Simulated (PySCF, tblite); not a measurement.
# AsFH₄O, a complex of two parts: NMR shifts, interaction energy, infrared bands, spin-spin couplings, core binding energies and electronic excitations, part 2 of 3

tblite 0.8.0 and PySCF 2.14.0. Atoms count from 0, parts from 1.

### Step 5. Coupled-cluster interaction energy: CCSD(T) and MP2

Job settings and geometry (Å):

```
{"job": {"kind": "intercc", "basis": "aug-cc-pVDZ", "basis_mid": "aug-cc-pVTZ", "basis_large": "aug-cc-pVQZ"}, "charge": 0, "multiplicity": 1, "parts": [{"atoms": "0-3", "charge": 0, "multiplicity": 1}, {"atoms": "4-6", "charge": 0, "multiplicity": 1}]}
As     0.482599     0.418048     0.705549
F      0.693965     0.939763    -0.975143
H     -1.036251     0.284643     0.593575
H      0.685578    -1.061424     0.401100
O     -0.201837    -0.884018     2.993486
H      0.023709    -0.316929     3.735924
H     -1.135001    -1.088058     3.099048
```

With the program's defaults for keys left out, this is: CCSD(T)/aug-cc-pVDZ and MP2/aug-cc-pVTZ, aug-cc-pVQZ counterpoise interaction energy, frozen core, gas phase.

The log of the run:

```text
part 1, own basis, geometry of the cluster
final grid: 35424 points
cycle   1  E = -2334.8321065102  dE = -9.199e-01  |g| = 5.085e-01  |ddm| = 3.402e+00
cycle   2  E = -2334.8672342445  dE = -3.513e-02  |g| = 3.808e-01  |ddm| = 8.647e-01
cycle   3  E = -2334.8869193631  dE = -1.969e-02  |g| = 3.481e-02  |ddm| = 3.315e-01
cycle   4  E = -2334.8874849678  dE = -5.656e-04  |g| = 1.116e-02  |ddm| = 8.095e-02
cycle   5  E = -2334.8875456568  dE = -6.069e-05  |g| = 3.654e-03  |ddm| = 2.649e-02
cycle   6  E = -2334.8875538273  dE = -8.171e-06  |g| = 1.265e-03  |ddm| = 9.905e-03
cycle   7  E = -2334.8875555909  dE = -1.764e-06  |g| = 4.105e-04  |ddm| = 5.068e-03
cycle   8  E = -2334.8875557722  dE = -1.812e-07  |g| = 1.071e-04  |ddm| = 1.668e-03
cycle   9  E = -2334.8875557858  dE = -1.363e-08  |g| = 2.655e-05  |ddm| = 4.654e-04
cycle  10  E = -2334.8875557865  dE = -6.830e-10  |g| = 5.738e-06  |ddm| = 1.139e-04
converged SCF energy = -2334.8875557865

part 2, own basis, geometry of the cluster
final grid: 21952 points
cycle   1  E = -76.0245654615  dE = -1.500e-01  |g| = 4.356e-01  |ddm| = 2.790e+00
cycle   2  E = -76.0498269107  dE = -2.526e-02  |g| = 2.603e-01  |ddm| = 7.439e-01
cycle   3  E = -76.0601944458  dE = -1.037e-02  |g| = 2.571e-02  |ddm| = 2.807e-01
cycle   4  E = -76.0603462776  dE = -1.518e-04  |g| = 5.710e-03  |ddm| = 3.223e-02
cycle   5  E = -76.0603603666  dE = -1.409e-05  |g| = 1.199e-03  |ddm| = 1.038e-02
cycle   6  E = -76.0603612744  dE = -9.078e-07  |g| = 2.253e-04  |ddm| = 2.680e-03
cycle   7  E = -76.0603613114  dE = -3.700e-08  |g| = 3.545e-05  |ddm| = 7.250e-04
cycle   8  E = -76.0603613122  dE = -7.748e-10  |g| = 4.296e-06  |ddm| = 1.044e-04
converged SCF energy = -76.0603613122

part 1, own basis, relaxed alone
final grid: 35424 points
cycle   1  E = -2334.8345048669  dE = -9.042e-01  |g| = 5.015e-01  |ddm| = 3.402e+00
cycle   2  E = -2334.8690431768  dE = -3.454e-02  |g| = 3.698e-01  |ddm| = 8.496e-01
cycle   3  E = -2334.8875457156  dE = -1.850e-02  |g| = 3.472e-02  |ddm| = 3.238e-01
cycle   4  E = -2334.8880999163  dE = -5.542e-04  |g| = 1.095e-02  |ddm| = 8.031e-02
cycle   5  E = -2334.8881587488  dE = -5.883e-05  |g| = 3.564e-03  |ddm| = 2.614e-02
cycle   6  E = -2334.8881664228  dE = -7.674e-06  |g| = 1.220e-03  |ddm| = 9.625e-03
cycle   7  E = -2334.8881680340  dE = -1.611e-06  |g| = 3.870e-04  |ddm| = 4.858e-03
cycle   8  E = -2334.8881681925  dE = -1.585e-07  |g| = 1.028e-04  |ddm| = 1.549e-03
cycle   9  E = -2334.8881682050  dE = -1.252e-08  |g| = 2.564e-05  |ddm| = 4.449e-04
cycle  10  E = -2334.8881682057  dE = -6.639e-10  |g| = 5.320e-06  |ddm| = 1.112e-04
converged SCF energy = -2334.8881682057

part 2, own basis, relaxed alone
final grid: 21952 points
cycle   1  E = -76.0245250293  dE = -1.479e-01  |g| = 4.359e-01  |ddm| = 2.791e+00
cycle   2  E = -76.0498627266  dE = -2.534e-02  |g| = 2.605e-01  |ddm| = 7.448e-01
cycle   3  E = -76.0602382815  dE = -1.038e-02  |g| = 2.575e-02  |ddm| = 2.809e-01
cycle   4  E = -76.0603902650  dE = -1.520e-04  |g| = 5.727e-03  |ddm| = 3.219e-02
cycle   5  E = -76.0604044756  dE = -1.421e-05  |g| = 1.204e-03  |ddm| = 1.042e-02
cycle   6  E = -76.0604053928  dE = -9.172e-07  |g| = 2.269e-04  |ddm| = 2.695e-03
cycle   7  E = -76.0604054302  dE = -3.737e-08  |g| = 3.531e-05  |ddm| = 7.321e-04
cycle   8  E = -76.0604054310  dE = -7.610e-10  |g| = 4.202e-06  |ddm| = 1.044e-04
converged SCF energy = -76.0604054310

cluster
final grid: 7104 points
cycle   1  E = -2410.9517366511  dE = -5.237e-03  |g| = 2.954e-02  |ddm| = 6.129e-01
cycle   2  E = -2410.9522268124  dE = -4.902e-04  |g| = 1.218e-02  |ddm| = 9.770e-02
cycle   3  E = -2410.9523013129  dE = -7.450e-05  |g| = 7.105e-03  |ddm| = 3.130e-02
cycle   4  E = -2410.9523200195  dE = -1.871e-05  |g| = 1.279e-03  |ddm| = 1.641e-02
cycle   5  E = -2410.9523213092  dE = -1.290e-06  |g| = 5.065e-04  |ddm| = 4.378e-03
cycle   6  E = -2410.9523214574  dE = -1.482e-07  |g| = 1.934e-04  |ddm| = 1.342e-03
cycle   7  E = -2410.9523214820  dE = -2.455e-08  |g| = 6.311e-05  |ddm| = 6.206e-04
cycle   8  E = -2410.9523214847  dE = -2.698e-09  |g| = 1.788e-05  |ddm| = 2.417e-04
cycle   9  E = -2410.9523214849  dE = -2.174e-10  |g| = 5.263e-06  |ddm| = 6.288e-05
converged SCF energy = -2410.9523214849

part 1 in the basis of the cluster
final grid: 7104 points
cycle   1  E = -2334.8877448258  dE = -1.889e-04  |g| = 2.185e-03  |ddm| = 4.666e-01
cycle   2  E = -2334.8877462767  dE = -1.451e-06  |g| = 2.623e-04  |ddm| = 4.720e-02
cycle   3  E = -2334.8877463000  dE = -2.328e-08  |g| = 7.905e-05  |ddm| = 6.177e-03
cycle   4  E = -2334.8877463007  dE = -7.030e-10  |g| = 1.440e-05  |ddm| = 3.720e-04
converged SCF energy = -2334.8877463007

part 2 in the basis of the cluster
final grid: 7104 points
cycle   1  E = -76.0604503310  dE = -8.950e-05  |g| = 2.142e-03  |ddm| = 2.776e-01
cycle   2  E = -76.0604517895  dE = -1.459e-06  |g| = 3.004e-04  |ddm| = 3.379e-02
cycle   3  E = -76.0604518269  dE = -3.738e-08  |g| = 3.370e-05  |ddm| = 5.480e-03
cycle   4  E = -76.0604518274  dE = -4.574e-10  |g| = 1.727e-05  |ddm| = 2.845e-04
converged SCF energy = -76.0604518274

Interaction energy (kcal/mol)
  counterpoise       -4.902
  uncorrected        -6.252
  dispersion part     0.000
  deformation         0.108
  binding            -4.793

Decomposition of the uncorrected value (kcal/mol)
  electrostatic     -10.637
  Pauli              11.526
  orbital            -3.653
  dispersion          0.000
  correlation        -3.488

Charge of each part in the cluster: -0.026 0.026
part 1, own basis, geometry of the cluster
final grid: 35424 points
cycle   1  E = -2334.8424725874  dE = -9.265e-01  |g| = 5.216e-01  |ddm| = 7.423e+00
cycle   2  E = -2334.8779414139  dE = -3.547e-02  |g| = 3.940e-01  |ddm| = 9.519e-01
cycle   3  E = -2334.8982589277  dE = -2.032e-02  |g| = 3.537e-02  |ddm| = 4.221e-01
cycle   4  E = -2334.8988397614  dE = -5.808e-04  |g| = 1.124e-02  |ddm| = 1.132e-01
cycle   5  E = -2334.8989012808  dE = -6.152e-05  |g| = 4.132e-03  |ddm| = 4.237e-02
cycle   6  E = -2334.8989095059  dE = -8.225e-06  |g| = 1.431e-03  |ddm| = 1.214e-02
cycle   7  E = -2334.8989115318  dE = -2.026e-06  |g| = 4.745e-04  |ddm| = 6.869e-03
cycle   8  E = -2334.8989117738  dE = -2.420e-07  |g| = 1.246e-04  |ddm| = 2.329e-03
cycle   9  E = -2334.8989117921  dE = -1.823e-08  |g| = 3.326e-05  |ddm| = 6.605e-04
cycle  10  E = -2334.8989117931  dE = -1.067e-09  |g| = 7.125e-06  |ddm| = 1.825e-04
cycle  11  E = -2334.8989117932  dE = -4.184e-11  |g| = 2.132e-06  |ddm| = 2.733e-05
converged SCF energy = -2334.8989117932

part 2, own basis, geometry of the cluster
final grid: 21952 points
cycle   1  E = -76.0295394998  dE = -1.507e-01  |g| = 4.402e-01  |ddm| = 2.946e+00
cycle   2  E = -76.0549996204  dE = -2.546e-02  |g| = 2.633e-01  |ddm| = 6.929e-01
cycle   3  E = -76.0655558252  dE = -1.056e-02  |g| = 2.624e-02  |ddm| = 2.803e-01
cycle   4  E = -76.0657097403  dE = -1.539e-04  |g| = 5.901e-03  |ddm| = 3.205e-02
cycle   5  E = -76.0657242792  dE = -1.454e-05  |g| = 1.253e-03  |ddm| = 1.058e-02
cycle   6  E = -76.0657252512  dE = -9.719e-07  |g| = 2.420e-04  |ddm| = 2.700e-03
cycle   7  E = -76.0657252934  dE = -4.221e-08  |g| = 3.937e-05  |ddm| = 7.190e-04
cycle   8  E = -76.0657252944  dE = -9.788e-10  |g| = 5.073e-06  |ddm| = 1.192e-04
converged SCF energy = -76.0657252944

part 1, own basis, relaxed alone
final grid: 35424 points
cycle   1  E = -2334.8449345263  dE = -9.109e-01  |g| = 5.148e-01  |ddm| = 7.435e+00
cycle   2  E = -2334.8798235271  dE = -3.489e-02  |g| = 3.832e-01  |ddm| = 9.398e-01
cycle   3  E = -2334.8989451332  dE = -1.912e-02  |g| = 3.521e-02  |ddm| = 4.136e-01
cycle   4  E = -2334.8995141052  dE = -5.690e-04  |g| = 1.100e-02  |ddm| = 1.105e-01
cycle   5  E = -2334.8995737662  dE = -5.966e-05  |g| = 4.004e-03  |ddm| = 4.178e-02
cycle   6  E = -2334.8995814607  dE = -7.695e-06  |g| = 1.386e-03  |ddm| = 1.170e-02
cycle   7  E = -2334.8995833087  dE = -1.848e-06  |g| = 4.479e-04  |ddm| = 6.593e-03
cycle   8  E = -2334.8995835205  dE = -2.118e-07  |g| = 1.193e-04  |ddm| = 2.138e-03
cycle   9  E = -2334.8995835372  dE = -1.663e-08  |g| = 3.238e-05  |ddm| = 6.214e-04
cycle  10  E = -2334.8995835382  dE = -1.030e-09  |g| = 6.677e-06  |ddm| = 1.780e-04
cycle  11  E = -2334.8995835382  dE = -3.456e-11  |g| = 1.933e-06  |ddm| = 2.682e-05
converged SCF energy = -2334.8995835382

part 2, own basis, relaxed alone
final grid: 21952 points
cycle   1  E = -76.0295034508  dE = -1.486e-01  |g| = 4.405e-01  |ddm| = 2.948e+00
cycle   2  E = -76.0550396179  dE = -2.554e-02  |g| = 2.634e-01  |ddm| = 6.938e-01
cycle   3  E = -76.0656041184  dE = -1.056e-02  |g| = 2.628e-02  |ddm| = 2.804e-01
cycle   4  E = -76.0657581635  dE = -1.540e-04  |g| = 5.916e-03  |ddm| = 3.201e-02
cycle   5  E = -76.0657728243  dE = -1.466e-05  |g| = 1.258e-03  |ddm| = 1.062e-02
cycle   6  E = -76.0657738060  dE = -9.817e-07  |g| = 2.438e-04  |ddm| = 2.717e-03
cycle   7  E = -76.0657738486  dE = -4.265e-08  |g| = 3.925e-05  |ddm| = 7.262e-04
cycle   8  E = -76.0657738496  dE = -9.626e-10  |g| = 4.970e-06  |ddm| = 1.190e-04
converged SCF energy = -76.0657738496

cluster
final grid: 7104 points
cycle   1  E = -2410.9682955982  dE = -5.070e-03  |g| = 3.033e-02  |ddm| = 4.967e-01
cycle   2  E = -2410.9687932490  dE = -4.977e-04  |g| = 1.241e-02  |ddm| = 8.644e-02
cycle   3  E = -2410.9688694870  dE = -7.624e-05  |g| = 7.253e-03  |ddm| = 3.033e-02
cycle   4  E = -2410.9688885610  dE = -1.907e-05  |g| = 1.332e-03  |ddm| = 1.748e-02
cycle   5  E = -2410.9688898983  dE = -1.337e-06  |g| = 5.142e-04  |ddm| = 5.193e-03
cycle   6  E = -2410.9688900601  dE = -1.619e-07  |g| = 2.088e-04  |ddm| = 1.615e-03
cycle   7  E = -2410.9688900860  dE = -2.586e-08  |g| = 6.646e-05  |ddm| = 6.501e-04
cycle   8  E = -2410.9688900892  dE = -3.239e-09  |g| = 1.725e-05  |ddm| = 2.742e-04
cycle   9  E = -2410.9688900894  dE = -1.855e-10  |g| = 5.865e-06  |ddm| = 5.888e-05
converged SCF energy = -2410.9688900894

part 1 in the basis of the cluster
final grid: 7104 points
cycle   1  E = -2334.8989363689  dE = -2.471e-05  |g| = 7.358e-04  |ddm| = 2.672e-01
cycle   2  E = -2334.8989365478  dE = -1.790e-07  |g| = 7.901e-05  |ddm| = 2.398e-02
cycle   3  E = -2334.8989365504  dE = -2.588e-09  |g| = 1.585e-05  |ddm| = 2.896e-03
cycle   4  E = -2334.8989365505  dE = -3.001e-11  |g| = 5.882e-06  |ddm| = 1.089e-04
converged SCF energy = -2334.8989365505

part 2 in the basis of the cluster
final grid: 7104 points
cycle   1  E = -76.0657572100  dE = -3.171e-05  |g| = 1.112e-03  |ddm| = 3.413e-01
cycle   2  E = -76.0657576029  dE = -3.929e-07  |g| = 1.447e-04  |ddm| = 3.302e-02
cycle   3  E = -76.0657576125  dE = -9.585e-09  |g| = 1.433e-05  |ddm| = 4.418e-03
cycle   4  E = -76.0657576126  dE = -1.132e-10  |g| = 4.193e-06  |ddm| = 2.431e-04
converged SCF energy = -76.0657576126

Interaction energy (kcal/mol)
  counterpoise       -5.187
  uncorrected        -5.927
  dispersion part     0.000
  deformation         0.183
  binding            -5.004

Decomposition of the uncorrected value (kcal/mol)
  electrostatic     -10.743
  Pauli              11.629
  orbital            -3.555
  dispersion          0.000
  correlation        -3.258

Charge of each part in the cluster: -0.026 0.026
part 1 in the basis of the cluster: E(HF) = -2334.787114054  E2 = -0.352477162  E(CCSD corr) = -0.373601954  (T) = -0.010419661
part 2 in the basis of the cluster: E(HF) = -76.041469231  E2 = -0.220125157  E(CCSD corr) = -0.227861015  (T) = -0.005322340
cluster: E(HF) = -2410.832899265  E2 = -0.575339573  E(CCSD corr) = -0.603321558  (T) = -0.016195745

Counterpoise interaction energy (kcal/mol)
  hf_small                  -2.708
  mp2_small                 -4.426
  ccsd_small                -3.875
  ccsdt_small               -4.159
  hf_large                  -2.633
  mp2_large                 -5.187
  hf_middle                 -2.587
  mp2_middle                -4.902
  scs_mp2_large             -4.398
  mp2_limit                 -5.362
  ccsdt_less_mp2             0.267
  ccsdt_limit_estimate      -5.095
  bsse_mp2_large             0.740
```

Wall time 8.1 min (1 thread of Arm Neoverse N1, shared host); peak memory 1.9 GiB.

Contacts at this geometry (a selection, picked against the atoms' radii; other short pairs can be missing):

```tsv
atoms	distance (Å)	kind (by distance and angle)	angle (°)
As0···O4	2.72	pnictogen bond	166
```

Differences are taken before rounding.

```tsv
method	interaction energy (kcal/mol)	from CCSD(T), limit estimate (kcal/mol)
HF/aug-cc-pVDZ	-2.71	+2.39
MP2/aug-cc-pVDZ	-4.43	+0.67
CCSD/aug-cc-pVDZ	-3.87	+1.22
CCSD(T)/aug-cc-pVDZ	-4.16	+0.94
HF/aug-cc-pVQZ	-2.63	+2.46
MP2/aug-cc-pVQZ	-5.19	-0.09
SCS-MP2/aug-cc-pVQZ	-4.40	+0.70
MP2, extrapolated	-5.36	-0.27
CCSD(T), limit estimate	-5.10	0
```

These energies keep the parts at their geometry in the cluster; deforming them to it costs 0.18 kcal/mol (MP2).

### Step 6. Infrared spectrum: PBE0-D3(BJ)/def2-TZVPD

Job settings and geometry (Å):

```
{"job": {"kind": "irdft", "xc": "PBE0", "basis": "def2-TZVPD", "disp": "d3bj", "grid": 3}, "charge": 0, "multiplicity": 1, "parts": [{"atoms": "0-3", "charge": 0, "multiplicity": 1}, {"atoms": "4-6", "charge": 0, "multiplicity": 1}]}
As     0.482599     0.418048     0.705549
F      0.693965     0.939763    -0.975143
H     -1.036251     0.284643     0.593575
H      0.685578    -1.061424     0.401100
O     -0.201837    -0.884018     2.993486
H      0.023709    -0.316929     3.735924
H     -1.135001    -1.088058     3.099048
```

With the program's defaults for keys left out, this is: PBE0-D3(BJ)/def2-TZVPD harmonic vibrations by differences of gradients, gas phase.

The log of the run:

```text
coarse grid: 27704 points
cycle   1  E = -2412.8620274882  dE = -7.172e-01  |g| = 9.163e-01  |ddm| = 1.918e+00
cycle   2  E = -2412.6336219872  dE =  2.284e-01  |g| = 1.504e+00  |ddm| = 1.097e+00
cycle   3  E = -2412.9858111447  dE = -3.522e-01  |g| = 1.491e-01  |ddm| = 7.011e-01
cycle   4  E = -2412.9883981948  dE = -2.587e-03  |g| = 5.854e-02  |ddm| = 9.402e-02
cycle   5  E = -2412.9889097725  dE = -5.116e-04  |g| = 1.788e-02  |ddm| = 3.227e-02
cycle   6  E = -2412.9889520946  dE = -4.232e-05  |g| = 2.384e-03  |ddm| = 8.553e-03
cycle   7  E = -2412.9889528296  dE = -7.349e-07  |g| = 4.971e-04  |ddm| = 2.162e-03
final grid: 88000 points
cycle   8  E = -2412.9890300432  dE = -7.686e-08  |g| = 6.013e-04  |ddm| = 1.526e-03
cycle   9  E = -2412.9890300138  dE =  2.944e-08  |g| = 7.765e-04  |ddm| = 8.530e-04
cycle  10  E = -2412.9890300987  dE = -8.495e-08  |g| = 8.388e-05  |ddm| = 4.082e-04
cycle  11  E = -2412.9890301000  dE = -1.239e-09  |g| = 1.328e-05  |ddm| = 5.772e-05
cycle  12  E = -2412.9890301000  dE = -2.228e-11  |g| = 4.547e-06  |ddm| = 9.987e-06
converged SCF energy = -2412.9890301000

mode    cm-1     km/mol
  1      75.8     36.02
  2     110.6      2.71
  3     126.0      3.72
  4     135.4      9.75
  5     256.6    216.69
  6     326.4     16.60
  7     635.1    137.50
  8     831.4      6.18
  9     864.2     12.78
 10     992.2     23.81
 11    1627.8     83.20
 12    2181.3    134.96
 13    2212.7    115.61
 14    3841.1     26.79
 15    3944.9     89.73
```

Run time: 14 min. Hardware: 1 thread of Arm Neoverse N1, shared host; peak memory 0.76 GiB.

The strongest bands and the atoms that carry them:

```tsv
cm⁻¹	km/mol	atoms
257	216.7	H6 47 %, H5 30 %, O4 19 %
635	137.5	F1 78 %, As0 20 %
1628	83.2	H5 46 %, H6 46 %
2181	135.0	H2 93 %
2213	115.6	H3 93 %
3945	89.7	H6 47 %, H5 46 %
```

Strongest bands of the parts alone (cm⁻¹, km/mol): part 1: 668 (95), 2176 (111), 2189 (127); part 2: 1631 (79), 3849 (5), 3954 (66).

On forming the cluster at 298.15 K and 1 atm (harmonic, kcal/mol): zero-point energy +1.52, all enthalpy terms beyond the electronic energy +1.48, −TΔS +7.84.

### Step 7. J couplings: B3LYP/pcSseg-1+pcJ-1

Job settings and geometry (Å):

```
{"job": {"kind": "j", "xc": "B3LYP", "basis": "pcJ-1"}, "charge": 0, "multiplicity": 1, "parts": [{"atoms": "0-3", "charge": 0, "multiplicity": 1}, {"atoms": "4-6", "charge": 0, "multiplicity": 1}]}
As     0.482599     0.418048     0.705549
F      0.693965     0.939763    -0.975143
H     -1.036251     0.284643     0.593575
H      0.685578    -1.061424     0.401100
O     -0.201837    -0.884018     2.993486
H      0.023709    -0.316929     3.735924
H     -1.135001    -1.088058     3.099048
```

Method: B3LYP/pcJ-1 As:pcSseg-1 indirect spin-spin coupling, non-relativistic, gas phase.

The log of the run:

```text
coarse grid: 27704 points
cycle   1  E = -2413.0231042923  dE = -7.998e-01  |g| = 1.161e+00  |ddm| = 1.974e+00
cycle   2  E = -2412.7654025267  dE =  2.577e-01  |g| = 1.677e+00  |ddm| = 1.335e+00
cycle   3  E = -2413.1634741724  dE = -3.981e-01  |g| = 2.511e-01  |ddm| = 9.671e-01
cycle   4  E = -2413.1713360644  dE = -7.862e-03  |g| = 9.984e-02  |ddm| = 1.612e-01
cycle   5  E = -2413.1726956353  dE = -1.360e-03  |g| = 2.402e-02  |ddm| = 5.911e-02
cycle   6  E = -2413.1727734589  dE = -7.782e-05  |g| = 4.131e-03  |ddm| = 1.127e-02
cycle   7  E = -2413.1727751848  dE = -1.726e-06  |g| = 7.778e-04  |ddm| = 4.463e-03
final grid: 57376 points
cycle   8  E = -2413.1727018440  dE = -3.758e-08  |g| = 8.999e-04  |ddm| = 2.078e-03
cycle   9  E = -2413.1727018203  dE =  2.367e-08  |g| = 1.102e-03  |ddm| = 1.910e-03
cycle  10  E = -2413.1727019689  dE = -1.485e-07  |g| = 8.710e-05  |ddm| = 8.559e-04
cycle  11  E = -2413.1727019706  dE = -1.683e-09  |g| = 3.279e-05  |ddm| = 1.059e-04
cycle  12  E = -2413.1727019707  dE = -1.355e-10  |g| = 3.472e-06  |ddm| = 1.662e-05
converged SCF energy = -2413.1727019707

Indirect spin-spin couplings (Hz)
  i      j    bonds     total        FC       PSO       DSO        SD
  1 F    2 H    2     35.330    29.304     8.497    -1.158    -1.313
  1 F    3 H    2     35.216    29.795     8.061    -1.221    -1.420
  1 F    4 O   99     -9.391   -11.859     3.071     0.354    -0.957
  1 F    5 H   99     -2.331    -1.089     0.391    -2.465     0.832
  1 F    6 H   99     -1.356     0.300     0.681    -2.159    -0.178
  2 H    3 H    2    -10.807   -10.243     0.270    -0.961     0.128
  2 H    4 O   99     -0.179    -0.155     0.129    -0.136    -0.016
  2 H    5 H   99      0.193     0.181     1.018    -1.011     0.006
  2 H    6 H   99      1.004     0.016    -0.567     1.509     0.047
  3 H    4 O   99     -1.991    -2.020     0.249    -0.185    -0.035
  3 H    5 H   99      0.463     0.625     1.502    -1.653    -0.011
  3 H    6 H   99      0.305    -0.025     0.748    -0.426     0.007
  4 O    5 H    1    -77.099   -64.649   -12.005    -0.203    -0.242
  4 O    6 H    1    -76.081   -63.550   -12.095    -0.198    -0.238
  5 H    6 H    2     -7.170    -9.668     8.256    -6.586     0.827

== part 1 alone, relaxed ==
coarse grid: 17576 points
cycle   1  E = -2336.6582315188  dE = -8.192e-01  |g| = 9.489e-01  |ddm| = 1.705e+00
cycle   2  E = -2336.4570563822  dE =  2.012e-01  |g| = 1.418e+00  |ddm| = 1.126e+00
cycle   3  E = -2336.7227263544  dE = -2.657e-01  |g| = 2.776e-01  |ddm| = 8.823e-01
cycle   4  E = -2336.7337003400  dE = -1.097e-02  |g| = 5.946e-02  |ddm| = 1.531e-01
cycle   5  E = -2336.7339726897  dE = -2.723e-04  |g| = 8.648e-03  |ddm| = 4.475e-02
cycle   6  E = -2336.7339847825  dE = -1.209e-05  |g| = 1.783e-03  |ddm| = 1.371e-02
cycle   7  E = -2336.7339858001  dE = -1.018e-06  |g| = 2.308e-04  |ddm| = 3.019e-03
final grid: 35424 points
cycle   8  E = -2336.7339355543  dE = -3.687e-08  |g| = 2.309e-04  |ddm| = 6.189e-04
cycle   9  E = -2336.7339355483  dE =  5.934e-09  |g| = 3.265e-04  |ddm| = 3.865e-04
cycle  10  E = -2336.7339355647  dE = -1.633e-08  |g| = 5.419e-05  |ddm| = 1.959e-04
cycle  11  E = -2336.7339355652  dE = -5.907e-10  |g| = 4.466e-06  |ddm| = 4.997e-05
converged SCF energy = -2336.7339355652

Indirect spin-spin couplings (Hz)
  i      j    bonds     total        FC       PSO       DSO        SD
  1 F    2 H    2     39.179    31.749    10.298    -1.475    -1.394
  1 F    3 H    2     39.139    31.708    10.297    -1.474    -1.391
  2 H    3 H    2    -10.703   -10.227     0.394    -1.007     0.137

== part 2 alone, relaxed ==
coarse grid: 2328 points
cycle   1  E = -76.3259338706  dE =  1.389e-02  |g| = 7.133e-01  |ddm| = 9.771e-01
cycle   2  E = -76.2352896132  dE =  9.064e-02  |g| = 1.027e+00  |ddm| = 8.169e-01
cycle   3  E = -76.4126858911  dE = -1.774e-01  |g| = 2.627e-02  |ddm| = 4.963e-01
cycle   4  E = -76.4127929686  dE = -1.071e-04  |g| = 4.480e-03  |ddm| = 1.217e-02
cycle   5  E = -76.4127955666  dE = -2.598e-06  |g| = 3.970e-04  |ddm| = 1.735e-03
final grid: 21952 points
cycle   6  E = -76.4283512314  dE = -4.343e-05  |g| = 1.628e-03  |ddm| = 4.687e-03
cycle   7  E = -76.4283511697  dE =  6.172e-08  |g| = 1.313e-03  |ddm| = 1.059e-03
cycle   8  E = -76.4283513999  dE = -2.302e-07  |g| = 5.567e-04  |ddm| = 8.001e-04
cycle   9  E = -76.4283514459  dE = -4.600e-08  |g| = 5.940e-06  |ddm| = 2.330e-04
cycle  10  E = -76.4283514459  dE = -6.310e-12  |g| = 1.128e-06  |ddm| = 4.149e-06
converged SCF energy = -76.4283514459

Indirect spin-spin couplings (Hz)
  i      j    bonds     total        FC       PSO       DSO        SD
  0 O    1 H    1    -70.250   -56.623   -13.275    -0.065    -0.287
  0 O    2 H    1    -70.250   -56.623   -13.275    -0.065    -0.287
  1 H    2 H    2     -7.605    -9.997     8.722    -7.165     0.835
```

It took 26 s on 1 thread of Arm Neoverse N1, shared host; peak memory 0.76 GiB.

Beyond four bonds or across contacts, the largest of 1 Hz or more: F1–O4 -9.4 Hz, F1–H5 -2.3 Hz, H3–O4 -2.0 Hz, F1–H6 -1.4 Hz.

A choice of the couplings up to four bonds, sorted by the number of bonds; isotopes 19F, 1H, 17O:

```tsv
pair	bonds	J (Hz)	Fermi contact (Hz)
O4–H5	1	-77.1	-64.6
O4–H6	1	-76.1	-63.5
F1–H2	2	35.3	29.3
F1–H3	2	35.2	29.8
H2–H3	2	-10.8	-10.2
H5–H6	2	-7.2	-9.7
```

The response was solved for the nuclei of F, H, O alone, so couplings that need other nuclei can be missing.

Quadrupole couplings from the field gradients of the same density:

```tsv
atom	isotope	eQq/h (MHz)	η
As0	75As	311.5	0.78
O4	17O	11.1	0.79
```

Against the parts alone, each relaxed by itself:

```tsv
pair	alone (Hz)	in the cluster	change (Hz)
O4–H5	-70.2	-77.1	-6.8
O4–H6	-70.2	-76.1	-5.8
F1–H3	39.1	35.2	-3.9
F1–H2	39.2	35.3	-3.8
H5–H6	-7.6	-7.2	+0.4
H2–H3	-10.7	-10.8	-0.1
```

(Continued in part 3 of 3.)
